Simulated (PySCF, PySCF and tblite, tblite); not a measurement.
# C₆H₁₀O₂: conformers and averaged spectra

Aim: find the conformers of C₆H₁₀O₂ (`C=CC1OCCCO1`), weigh them, and average their properties.

Computed with tblite 0.8.0 (tight binding) and PySCF 2.14.0 (DFT, with response routines of our own); each step states its level. Atoms count from 0 throughout.

## 1. The starting structure

18 atoms, charge 0, multiplicity 1; geometry from: MMFF94s geometry.

Bonds of the start (Å): C0–C1 1.35, C0–H8 1.09, C0–H9 1.07, C1–C2 1.49, C1–H10 1.08, C2–H11 1.10, C2–O3 1.44, C2–O7 1.43, C4–C5 1.51, C4–H12 1.10, C4–H13 1.10, C5–C6 1.52, C5–H14 1.11, C5–H15 1.09, C6–H16 1.10, C6–H17 1.10, C6–O7 1.43, O3–C4 1.43.

## 2. GFN2-xTB relaxation, conformer 1

The job: settings as JSON, then the geometry in Å.

```
{"job": {"xc": "GFN2-xTB", "basis": "xTB", "kind": "relax"}, "charge": 0, "multiplicity": 1}
C      2.985100     0.473700     0.360400
C      2.104700     0.001700    -0.553100
C      0.677600    -0.366300    -0.315800
O     -0.094600     0.390800    -1.272900
C     -1.481900     0.084900    -1.145300
C     -1.969300     0.364500     0.256700
C     -1.082400    -0.379400     1.240300
O      0.290300    -0.056900     1.023000
H      2.683700     0.652200     1.391300
H      3.994700     0.709200     0.088900
H      2.457600    -0.154700    -1.563000
H      0.546600    -1.441100    -0.507400
H     -2.025700     0.716100    -1.858200
H     -1.648600    -0.959700    -1.437100
H     -1.872600     1.449100     0.456000
H     -3.018000     0.086900     0.391300
H     -1.333300    -0.092300     2.273200
H     -1.222700    -1.472500     1.160200
```

On the command line:

```bash
OMP_NUM_THREADS=1 python ens_run.py task.json out
```

The driver reads the study from task.json and runs its stages one after another.

The log of the run:

```text
step      E/eV     max force
  0    -708.64962    2.293
  1    -708.71875    1.895
  2    -708.74803    0.310
  3    -708.75417    0.276
  4    -708.76535    0.242
  5    -708.77209    0.229
  6    -708.77717    0.167
  7    -708.77900    0.101
  8    -708.78005    0.071
  9    -708.78111    0.089
 10    -708.78231    0.086
 11    -708.78329    0.083
 12    -708.78398    0.058
 13    -708.78449    0.049
 14    -708.78490    0.047
 15    -708.78520    0.042
 16    -708.78545    0.046
 17    -708.78571    0.046
 18    -708.78598    0.045
 19    -708.78618    0.028
 20    -708.78618    0.028
 21    -708.78625    0.020
 22    -708.78637    0.027
 23    -708.78643    0.028
 24    -708.78653    0.034
 25    -708.78668    0.027
 26    -708.78675    0.024
 27    -708.78686    0.023
 28    -708.78696    0.026
 29    -708.78707    0.021
 30    -708.78716    0.022
 31    -708.78726    0.023
 32    -708.78735    0.028
 33    -708.78743    0.020
 34    -708.78750    0.020
 35    -708.78756    0.017
 36    -708.78762    0.018
 37    -708.78766    0.014
 38    -708.78770    0.014
 39    -708.78774    0.016
 40    -708.78779    0.019
 41    -708.78784    0.018
 42    -708.78787    0.016
 43    -708.78790    0.015
 44    -708.78792    0.013
 45    -708.78794    0.012
 46    -708.78796    0.011
 47    -708.78798    0.013
 48    -708.78801    0.019
 49    -708.78806    0.023
 50    -708.78813    0.019
 51    -708.78820    0.017
 52    -708.78826    0.024
 53    -708.78832    0.028
 54    -708.78838    0.024
 55    -708.78845    0.022
 56    -708.78854    0.024
 57    -708.78864    0.023
 58    -708.78872    0.026
 59    -708.78881    0.025
 60    -708.78890    0.029
 61    -708.78900    0.024
 62    -708.78909    0.036
 63    -708.78918    0.033
 64    -708.78923    0.018
 65    -708.78927    0.014
 66    -708.78930    0.012
 67    -708.78932    0.015
 68    -708.78934    0.014
 69    -708.78937    0.012
 70    -708.78940    0.021
 71    -708.78945    0.022
 72    -708.78951    0.022
 73    -708.78956    0.019
 74    -708.78960    0.017
 75    -708.78964    0.023
 76    -708.78969    0.022
 77    -708.78973    0.013
 78    -708.78975    0.011
 79    -708.78977    0.015
 80    -708.78980    0.023
 81    -708.78984    0.017
 82    -708.78987    0.016
 83    -708.78990    0.015
 84    -708.78992    0.017
 85    -708.78996    0.025
 86    -708.78999    0.017
 87    -708.79002    0.013
 88    -708.79004    0.016
 89    -708.79006    0.013
 90    -708.79008    0.012
 91    -708.79009    0.008
 92    -708.79010    0.008
 93    -708.79011    0.009
 94    -708.79012    0.006
 95    -708.79013    0.004
 96    -708.79013    0.004
 97    -708.79013    0.004
 98    -708.79014    0.004
```

Relaxing gained 0.141 eV and moved the atoms by 0.12 Å on average (rms).

GFN2-xTB relaxation, conformer 2:

The job: settings as JSON, then the geometry in Å.

```
{"job": {"xc": "GFN2-xTB", "basis": "xTB", "kind": "relax"}, "charge": 0, "multiplicity": 1}
C      3.199800    -0.101100     0.251900
C      2.048300     0.442000    -0.221300
C      0.683800    -0.065600     0.086100
O      0.078500    -0.397800    -1.173100
C     -1.260300    -0.854800    -0.976000
C     -2.082600     0.216000    -0.284300
C     -1.371200     0.629400     0.995500
O     -0.021700     1.005300     0.723800
H      3.195400    -0.971100     0.902800
H      4.147400     0.330700    -0.009100
H      2.101100     1.307200    -0.860600
H      0.707000    -0.944000     0.742200
H     -1.687200    -1.065100    -1.960000
H     -1.251600    -1.791200    -0.417300
H     -2.144300     1.101200    -0.936800
H     -3.096500    -0.132900    -0.065500
H     -1.875500     1.489400     1.454200
H     -1.379300    -0.191400     1.735800
```

The log of the run:

```text
step      E/eV     max force
  0    -708.67474    2.563
  1    -708.73242    2.173
  2    -708.76993    0.307
  3    -708.77499    0.268
  4    -708.78624    0.198
  5    -708.78976    0.168
  6    -708.79388    0.108
  7    -708.79497    0.093
  8    -708.79606    0.080
  9    -708.79690    0.069
 10    -708.79757    0.056
 11    -708.79798    0.043
 12    -708.79833    0.044
 13    -708.79859    0.037
 14    -708.79859    0.037
 15    -708.79869    0.025
 16    -708.79880    0.031
 17    -708.79885    0.025
 18    -708.79893    0.037
 19    -708.79905    0.024
 20    -708.79909    0.026
 21    -708.79919    0.026
 22    -708.79927    0.034
 23    -708.79935    0.025
 24    -708.79941    0.022
 25    -708.79947    0.020
 26    -708.79954    0.031
 27    -708.79960    0.026
 28    -708.79964    0.014
 29    -708.79966    0.013
 30    -708.79968    0.014
 31    -708.79970    0.012
 32    -708.79971    0.012
 33    -708.79972    0.013
 34    -708.79974    0.018
 35    -708.79976    0.016
 36    -708.79977    0.007
 37    -708.79978    0.006
 38    -708.79978    0.008
 39    -708.79979    0.008
 40    -708.79979    0.005
 41    -708.79979    0.005
 42    -708.79980    0.009
 43    -708.79981    0.013
 44    -708.79982    0.011
 45    -708.79983    0.010
 46    -708.79983    0.009
 47    -708.79985    0.013
 48    -708.79986    0.014
 49    -708.79987    0.009
 50    -708.79987    0.004
```

Relaxing gained 0.125 eV and moved the atoms by 0.04 Å on average (rms).

## 3. GFN2-xTB relaxation, conformer 3

The job: settings as JSON, then the geometry in Å.

```
{"job": {"xc": "GFN2-xTB", "basis": "xTB", "kind": "relax"}, "charge": 0, "multiplicity": 1}
C     -2.061600    -0.117900    -1.464700
C     -1.838500     0.038600    -0.162000
C     -0.749200     0.867100     0.498400
O      0.224300     1.376500    -0.416300
C      1.208300     0.407900    -0.766000
C      1.825600    -0.225200     0.451100
C      0.722500    -0.800800     1.302400
O     -0.209400     0.215800     1.641600
H     -1.464100     0.389600    -2.210800
H     -2.893000    -0.736800    -1.809800
H     -2.495300    -0.474100     0.548300
H     -1.273000     1.752400     0.893100
H      0.764200    -0.349100    -1.417600
H      1.982000     0.926700    -1.359400
H      2.553500    -0.985100     0.176100
H      2.348200     0.552700     1.040200
H      0.214700    -1.629100     0.802800
H      1.132200    -1.203100     2.241000
```

The log of the run:

```text
step      E/eV     max force
  0    -708.67211    0.909
  1    -708.71727    0.464
  2    -708.73276    0.387
  3    -708.74489    0.281
  4    -708.75308    0.242
  5    -708.76093    0.231
  6    -708.76545    0.132
  7    -708.76741    0.109
  8    -708.76849    0.093
  9    -708.76984    0.120
 10    -708.77126    0.106
 11    -708.77248    0.115
 12    -708.77353    0.108
 13    -708.77466    0.097
 14    -708.77587    0.109
 15    -708.77705    0.081
 16    -708.77827    0.078
 17    -708.77972    0.098
 18    -708.78132    0.117
 19    -708.78265    0.090
 20    -708.78352    0.056
 21    -708.78420    0.072
 22    -708.78500    0.102
 23    -708.78593    0.097
 24    -708.78684    0.090
 25    -708.78772    0.083
 26    -708.78870    0.091
 27    -708.78973    0.106
 28    -708.79058    0.071
 29    -708.79113    0.060
 30    -708.79156    0.059
 31    -708.79206    0.078
 32    -708.79260    0.069
 33    -708.79299    0.050
 34    -708.79324    0.030
 35    -708.79324    0.030
 36    -708.79335    0.027
 37    -708.79372    0.024
 38    -708.79379    0.028
 39    -708.79410    0.037
 40    -708.79429    0.051
 41    -708.79451    0.040
 42    -708.79469    0.035
 43    -708.79487    0.028
 44    -708.79500    0.027
 45    -708.79512    0.024
 46    -708.79522    0.026
 47    -708.79532    0.026
 48    -708.79543    0.030
 49    -708.79555    0.026
 50    -708.79567    0.026
 51    -708.79578    0.024
 52    -708.79589    0.024
 53    -708.79600    0.024
 54    -708.79611    0.031
 55    -708.79623    0.029
 56    -708.79633    0.027
 57    -708.79643    0.023
 58    -708.79651    0.029
 59    -708.79658    0.030
 60    -708.79664    0.025
 61    -708.79670    0.018
 62    -708.79677    0.022
 63    -708.79687    0.026
 64    -708.79695    0.027
 65    -708.79702    0.024
 66    -708.79710    0.021
 67    -708.79720    0.029
 68    -708.79732    0.027
 69    -708.79743    0.024
 70    -708.79750    0.016
 71    -708.79755    0.016
 72    -708.79759    0.015
 73    -708.79762    0.012
 74    -708.79764    0.008
 75    -708.79765    0.010
 76    -708.79766    0.009
 77    -708.79767    0.007
 78    -708.79768    0.006
 79    -708.79768    0.005
 80    -708.79769    0.005
 81    -708.79769    0.005
 82    -708.79770    0.004
```

The energy fell by 0.126 eV, and the atoms moved 0.15 Å (root mean square).

**GFN2-xTB relaxation, conformer 4**

The job: settings as JSON, then the geometry in Å.

```
{"job": {"xc": "GFN2-xTB", "basis": "xTB", "kind": "relax"}, "charge": 0, "multiplicity": 1}
C      2.912600     0.522800    -0.744400
C      1.562800     0.417400    -0.732100
C      0.794500    -0.359200     0.313800
O      0.098200    -1.457300    -0.272500
C     -1.083400    -1.111700    -0.961200
C     -2.003900    -0.286900    -0.090300
C     -1.230500     0.917900     0.421400
O     -0.039300     0.506000     1.093600
H      3.532700     0.050100     0.010500
H      3.397500     1.096100    -1.516300
H      0.998000     0.906900    -1.504800
H      1.492200    -0.795600     1.022800
H     -0.826900    -0.573100    -1.878300
H     -1.579500    -2.036900    -1.270300
H     -2.899100     0.031600    -0.630700
H     -2.310900    -0.897000     0.780500
H     -0.981200     1.611400    -0.382700
H     -1.842700     1.463800     1.145300
```

The log of the run:

```text
step      E/eV     max force
  0    -708.62713    2.010
  1    -708.66541    1.776
  2    -708.69363    0.318
  3    -708.70078    0.294
  4    -708.71185    0.214
  5    -708.71563    0.167
  6    -708.72049    0.105
  7    -708.72194    0.090
  8    -708.72288    0.084
  9    -708.72364    0.080
 10    -708.72441    0.062
 11    -708.72492    0.056
 12    -708.72532    0.051
 13    -708.72570    0.059
 14    -708.72604    0.046
 15    -708.72628    0.033
 16    -708.72628    0.034
 17    -708.72636    0.029
 18    -708.72657    0.030
 19    -708.72663    0.021
 20    -708.72672    0.026
 21    -708.72677    0.020
 22    -708.72683    0.018
 23    -708.72688    0.016
 24    -708.72693    0.019
 25    -708.72698    0.018
 26    -708.72703    0.020
 27    -708.72708    0.015
 28    -708.72713    0.014
 29    -708.72717    0.013
 30    -708.72721    0.015
 31    -708.72726    0.019
 32    -708.72731    0.021
 33    -708.72736    0.018
 34    -708.72739    0.011
 35    -708.72742    0.012
 36    -708.72744    0.012
 37    -708.72747    0.013
 38    -708.72751    0.017
 39    -708.72755    0.019
 40    -708.72759    0.017
 41    -708.72763    0.015
 42    -708.72765    0.011
 43    -708.72766    0.010
 44    -708.72768    0.010
 45    -708.72769    0.008
 46    -708.72770    0.005
 47    -708.72770    0.003
```

The energy fell by 0.101 eV, and the atoms moved 0.05 Å (root mean square).

## 4. GFN2-xTB relaxation, conformer 5

The job: settings as JSON, then the geometry in Å.

```
{"job": {"xc": "GFN2-xTB", "basis": "xTB", "kind": "relax"}, "charge": 0, "multiplicity": 1}
C      2.799300     0.243900    -0.351800
C      1.959500    -0.390900     0.478500
C      0.566400    -0.852900     0.216100
O      0.104500    -0.412100    -1.082500
C     -0.661800     0.774700    -0.981800
C     -1.923800     0.520400    -0.179600
C     -1.635000    -0.466900     0.935700
O     -0.255000    -0.396000     1.299800
H      2.492500     0.499300    -1.360400
H      3.787900     0.524700    -0.035700
H      2.324100    -0.633900     1.484100
H      0.546300    -1.948700     0.212700
H     -0.060100     1.576100    -0.533500
H     -0.917400     1.095200    -2.005800
H     -2.288300     1.480400     0.228900
H     -2.722700     0.124100    -0.798000
H     -2.238700    -0.230900     1.824500
H     -1.886600    -1.500100     0.637200
```

The log of the run:

```text
step      E/eV     max force
  0    -708.50754    1.715
  1    -708.57972    1.076
  2    -708.59810    0.458
  3    -708.61048    0.323
  4    -708.62940    0.236
  5    -708.63662    0.208
  6    -708.64226    0.134
  7    -708.64443    0.122
  8    -708.64633    0.101
  9    -708.64778    0.117
 10    -708.64872    0.080
 11    -708.64921    0.046
 12    -708.64959    0.047
 13    -708.64998    0.058
 14    -708.65036    0.059
 15    -708.65065    0.036
 16    -708.65065    0.036
 17    -708.65078    0.029
 18    -708.65109    0.026
 19    -708.65117    0.026
 20    -708.65144    0.033
 21    -708.65162    0.039
 22    -708.65183    0.036
 23    -708.65203    0.046
 24    -708.65226    0.049
 25    -708.65255    0.040
 26    -708.65284    0.042
 27    -708.65314    0.043
 28    -708.65341    0.040
 29    -708.65365    0.034
 30    -708.65387    0.034
 31    -708.65409    0.044
 32    -708.65434    0.050
 33    -708.65458    0.045
 34    -708.65479    0.035
 35    -708.65497    0.037
 36    -708.65513    0.040
 37    -708.65530    0.039
 38    -708.65547    0.031
 39    -708.65564    0.033
 40    -708.65581    0.024
 41    -708.65596    0.029
 42    -708.65606    0.022
 43    -708.65613    0.017
 44    -708.65618    0.021
 45    -708.65624    0.022
 46    -708.65631    0.020
 47    -708.65636    0.016
 48    -708.65641    0.017
 49    -708.65646    0.020
 50    -708.65652    0.021
 51    -708.65660    0.023
 52    -708.65668    0.019
 53    -708.65678    0.031
 54    -708.65691    0.037
 55    -708.65708    0.035
 56    -708.65729    0.038
 57    -708.65755    0.041
 58    -708.65786    0.051
 59    -708.65823    0.066
 60    -708.65858    0.058
 61    -708.65883    0.031
 62    -708.65897    0.026
 63    -708.65905    0.019
 64    -708.65910    0.017
 65    -708.65913    0.015
 66    -708.65915    0.016
 67    -708.65917    0.012
 68    -708.65920    0.009
 69    -708.65921    0.007
 70    -708.65923    0.008
 71    -708.65923    0.008
 72    -708.65924    0.007
 73    -708.65925    0.007
 74    -708.65926    0.007
 75    -708.65927    0.005
 76    -708.65927    0.006
 77    -708.65928    0.006
 78    -708.65929    0.006
 79    -708.65929    0.007
 80    -708.65930    0.007
 81    -708.65931    0.007
 82    -708.65932    0.006
 83    -708.65932    0.006
 84    -708.65933    0.005
 85    -708.65934    0.004
 86    -708.65934    0.005
 87    -708.65934    0.004
 88    -708.65935    0.006
 89    -708.65935    0.006
 90    -708.65935    0.007
 91    -708.65936    0.007
 92    -708.65936    0.005
 93    -708.65937    0.004
 94    -708.65937    0.004
```

The energy fell by 0.152 eV, and the atoms moved 0.14 Å (root mean square).

## 5. DFT optimisation, start 1: PBE0-D3(BJ)/def2-SVP

The job: settings as JSON, then the geometry in Å.

```
{"job": {"kind": "geom", "xc": "PBE0", "basis": "def2-SVP", "d3": "d3bj", "grid": 1, "maxiter": 40}, "charge": 0, "multiplicity": 1}
C      2.965088     0.374977     0.385301
C      2.105216     0.082247    -0.569203
C      0.672062    -0.295944    -0.324928
O     -0.116076     0.360604    -1.286275
C     -1.485037     0.040167    -1.154160
C     -1.981631     0.375924     0.252606
C     -1.048398    -0.320238     1.243989
O      0.296181     0.025373     0.984633
H      2.669437     0.361368     1.419591
H      3.984533     0.639432     0.163625
H      2.365654     0.099840    -1.616824
H      0.548719    -1.399626    -0.469559
H     -2.003260     0.622578    -1.917790
H     -1.633646    -1.034494    -1.354256
H     -1.922844     1.454366     0.404314
H     -3.009764     0.043388     0.389407
H     -1.244029    -0.009943     2.271821
H     -1.170965    -1.413701     1.166050
```

The log of the run:

```text
step      E/eV     max force
  0    -10458.79124   0.9651
  1    -10458.83280   0.1749
  2    -10458.83184   0.1816
  3    -10458.83420   0.0355
  4    -10458.83419   0.0395
  5    -10458.83430   0.0054
```

Run time: 66 s. Hardware: 1 thread of Intel Xeon Platinum 8488C, shared host; peak memory 0.66 GiB.

The energy fell by 0.043 eV, and the atoms moved 0.04 Å (root mean square).

## 6. DFT optimisation, start 2: PBE0-D3(BJ)/def2-SVP

The job: settings as JSON, then the geometry in Å.

```
{"job": {"kind": "geom", "xc": "PBE0", "basis": "def2-SVP", "d3": "d3bj", "grid": 1, "maxiter": 40}, "charge": 0, "multiplicity": 1}
C      3.156900    -0.100232     0.250985
C      2.063858     0.458591    -0.228207
C      0.676392    -0.033047     0.061459
O      0.076376    -0.393569    -1.157719
C     -1.248840    -0.847855    -0.976437
C     -2.092350     0.222596    -0.282433
C     -1.358231     0.623570     0.997975
O     -0.026846     0.997355     0.709693
H      3.120934    -0.963979     0.894501
H      4.135069     0.284063     0.018439
H      2.093080     1.322628    -0.873138
H      0.700612    -0.925477     0.727541
H     -1.624431    -1.077364    -1.974967
H     -1.244114    -1.769249    -0.370611
H     -2.174279     1.092155    -0.935658
H     -3.087636    -0.156390    -0.054591
H     -1.815427     1.492806     1.473595
H     -1.359825    -0.220285     1.707918
```

The log of the run:

```text
step      E/eV     max force
  0    -10458.75431   0.9762
  1    -10458.79473   0.1393
  2    -10458.79559   0.0182
```

Wall time 35 s (1 thread of Intel Xeon Platinum 8488C, shared host); peak memory 0.65 GiB.

Relaxing gained 0.041 eV and moved the atoms by 0.02 Å on average (rms).

## 7. DFT optimisation, start 3: PBE0-D3(BJ)/def2-SVP

The job: settings as JSON, then the geometry in Å.

```
{"job": {"kind": "geom", "xc": "PBE0", "basis": "def2-SVP", "d3": "d3bj", "grid": 1, "maxiter": 40}, "charge": 0, "multiplicity": 1}
C     -2.055089    -0.030478    -1.465360
C     -1.749263    -0.071686    -0.183242
C     -0.756141     0.862177     0.478179
O      0.223571     1.350470    -0.401745
C      1.169629     0.366066    -0.779903
C      1.827310    -0.247716     0.455837
C      0.702664    -0.750542     1.360197
O     -0.205161     0.297616     1.643201
H     -1.582010     0.676500    -2.126932
H     -2.786955    -0.690318    -1.898966
H     -2.222406    -0.763895     0.499484
H     -1.292908     1.756084     0.829529
H      0.681488    -0.423869    -1.369698
H      1.894042     0.887421    -1.408266
H      2.491174    -1.063813     0.173939
H      2.395410     0.520405     0.982331
H      0.177685    -1.585136     0.870197
H      1.078198    -1.082970     2.329561
```

The log of the run:

```text
step      E/eV     max force
  0    -10458.71635   0.9568
  1    -10458.76288   0.1580
  2    -10458.76190   0.1309
  3    -10458.76381   0.0169
```

Wall time 44 s (1 thread of Intel Xeon Platinum 8488C, shared host); peak memory 0.67 GiB.

Relaxing gained 0.047 eV and moved the atoms by 0.05 Å on average (rms).

## 8. DFT optimisation, start 4: PBE0-D3(BJ)/def2-SVP

The job: settings as JSON, then the geometry in Å.

```
{"job": {"kind": "geom", "xc": "PBE0", "basis": "def2-SVP", "d3": "d3bj", "grid": 1, "maxiter": 40}, "charge": 0, "multiplicity": 1}
C      2.859711     0.526544    -0.750870
C      1.544859     0.426194    -0.744869
C      0.787688    -0.352689     0.306482
O      0.100622    -1.457398    -0.235012
C     -1.065597    -1.115229    -0.960402
C     -2.008927    -0.276287    -0.098394
C     -1.212404     0.913625     0.436953
O     -0.039068     0.472732     1.094516
H      3.466248     0.052089     0.002486
H      3.384264     1.085743    -1.507467
H      0.954657     0.910013    -1.509641
H      1.503705    -0.788591     1.014610
H     -0.806290    -0.570378    -1.879703
H     -1.518561    -2.069449    -1.237275
H     -2.864419     0.063103    -0.680836
H     -2.357338    -0.879577     0.741138
H     -0.963501     1.603158    -0.382778
H     -1.774407     1.462717     1.195330
```

The log of the run:

```text
step      E/eV     max force
  0    -10458.61220   1.0031
  1    -10458.65533   0.1249
  2    -10458.65606   0.0134
```

It took 32 s on 1 thread of Intel Xeon Platinum 8488C, shared host; peak memory 0.66 GiB.

Relaxing gained 0.044 eV and moved the atoms by 0.02 Å on average (rms).

(Continued in part 2 of 4.)
